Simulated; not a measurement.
# Md⁺ in [Xe] 4f14 5d10 5f13 6s1.75 6p6 7s1 7p0.25: an all-electron calculation

What are the levels of the mendelevium ion Md+, how large are its shells, and how does its energy divide?

Method: scalar-relativistic Kohn-Sham, r2SCAN, spin-unpolarised, spherical densities, finite nucleus. Code: a radial shooting solver on a logarithmic mesh, Libxc functionals.

### 1 What is computed

| Item | Value |
| --- | --- |
| element | mendelevium (Z = 101) |
| charge | +1 |
| electrons | 100 |
| configuration | [Xe] 4f14 5d10 5f13 6s1.75 6p6 7s1 7p0.25 |
| nuclear rms radius | 5.8921 fm |

In the logs a row gives level, spin channel, occupation and eigenvalue; Etot, Ekin, Encl (electron-nucleus), Eh (Hartree) and Exc are energies, all in hartree; err is the last residual, it the number of iterations.

### 2 Self-consistent calculation

Input:

```text
Z 101
configuration [Xe] 4f14 5d10 5f13 6s1.75 6p6 7s1 7p0.25 6d0 6f0
relativity scalar-relativistic
functional r2scan,r2scan
spin unpolarised
nucleus finite rms 5.8921 fm
c 137.035999084
```

Log:

```text
1s      1   2.0000       -5379.11320684
2s      1   2.0000       -1045.42777542
2p      1   6.0000        -836.26748410
3s      1   2.0000        -272.37637508
3p      1   6.0000        -215.36993610
3d      1  10.0000        -172.78171743
4s      1   2.0000         -73.51010350
4p      1   6.0000         -54.91771606
4d      1  10.0000         -38.60414241
4f      1  14.0000         -22.23795794
5s      1   2.0000         -17.19430613
5p      1   6.0000         -11.25511597
5d      1  10.0000          -5.63438876
5f      1  13.0000          -0.52748739
6s      1   1.7500          -2.64305620
6p      1   6.0000          -1.27589075
7s      1   1.0000          -0.37273391
7p      1   0.2500          -0.20072984
6d      1   0.0000          -0.24954610
6f      1   0.0000          -0.03670466
Etot -35611.84897588831
Ekin 43758.6241566906
Encl -91863.38539768528
Eh 13053.644654232146
Exc -560.7323891257656
err 8.70071601916296e-06
it 13
```

### 3 Orbitals and density

From the orbitals of this run (lengths in bohr):

```
level  occupation  energy (eV)      <r>  outermost maximum (interpolated)  90 % within  nodes
   1s           2      -146373  0.01181                           0.00677       0.0221      0
   2s           2       -28448  0.04949                            0.0415       0.0777      1
   2p           6       -22756  0.04751                            0.0366       0.0779      0
   3s           2      -7411.7   0.1280                             0.118        0.188      2
   3p           6      -5860.5   0.1345                             0.124        0.202      1
   3d          10      -4701.6   0.1231                             0.102        0.190      0
   4s           2      -2000.3   0.2747                             0.263        0.392      3
   4p           6      -1494.4   0.2999                             0.285        0.432      2
   4d          10      -1050.5   0.3100                             0.288        0.457      1
   4f          14      -605.13   0.2996                             0.246        0.459      0
   5s           2      -467.88   0.5581                             0.535        0.786      4
   5p           6      -306.27   0.6332                             0.599        0.898      3
   5d          10      -153.32   0.7300                             0.666         1.06      2
   6s        1.75      -71.921    1.232                              1.12         1.76      5
   6p           6      -34.719    1.567                              1.37         2.28      4
   5f          13      -14.354    1.071                             0.802         1.72      1
   7s           1      -10.143    3.467                              3.00         5.05      6
   6d           0       -6.790    2.909                              2.12         4.64      3
   7p        0.25       -5.462    4.756                              4.12         6.91      5
```

The radial density on a logarithmic grid:

```
r (bohr)  4πr²ρ (e/bohr)
0.000587           19.23
0.000956           34.85
 0.00157           60.33
 0.00256           95.29
 0.00420           132.7
 0.00684           151.1
  0.0112           137.6
  0.0183           137.2
  0.0301           193.5
  0.0490           184.0
  0.0804           176.7
   0.131           175.4
   0.215           140.5
   0.351           96.62
   0.576           53.95
   0.938           29.75
    1.54           10.69
    2.51           1.739
    4.12          0.3457
    6.71         0.04051
```

Slater integrals of the outer shells (eV):

```
integral  shells  value
      F0  7p, 7p  5.163
      F2  7p, 7p  2.855
      F0  7p, 7s  5.830
      G1  7p, 7s  3.204
      F0  7p, 5f  6.656
      F2  7p, 5f  0.902
      G2  7p, 5f  0.228
      G4  7p, 5f  0.200
      F0  7p, 6p  6.509
      F2  7p, 6p  1.361
```

X-ray form factor f at sin θ/λ (1/Å): 0.05: 98.75, 0.15: 91.34, 0.25: 81.75, 0.4: 68.29, 0.6: 55.23, 1: 39.58, 1.5: 28.34.

### 4 Results

```
                        quantity                value
                    total energy  -35611.8490 hartree
exchange-correlation share of it               1.57 %
                            −T/E               1.2288
          highest occupied level        7p, -5.462 eV
    most extended occupied level  7p, <r> = 4.76 bohr
 radius at density 0.001 e/bohr³            4.53 bohr
    maxima of the radial density                    5
```

**Reading.** The radial density shows 5 maxima for 7 occupied principal shells; where shells overlap, one shows as a shoulder or not at all. Relativity lifts −T/E to 1.229. This is not the tabulated ground configuration, so its levels and sizes aren't those of the ground state, and no measured value stands beside it.

Run time: the run behind this took 0.21 s (wall time) on one thread (processor not recorded).
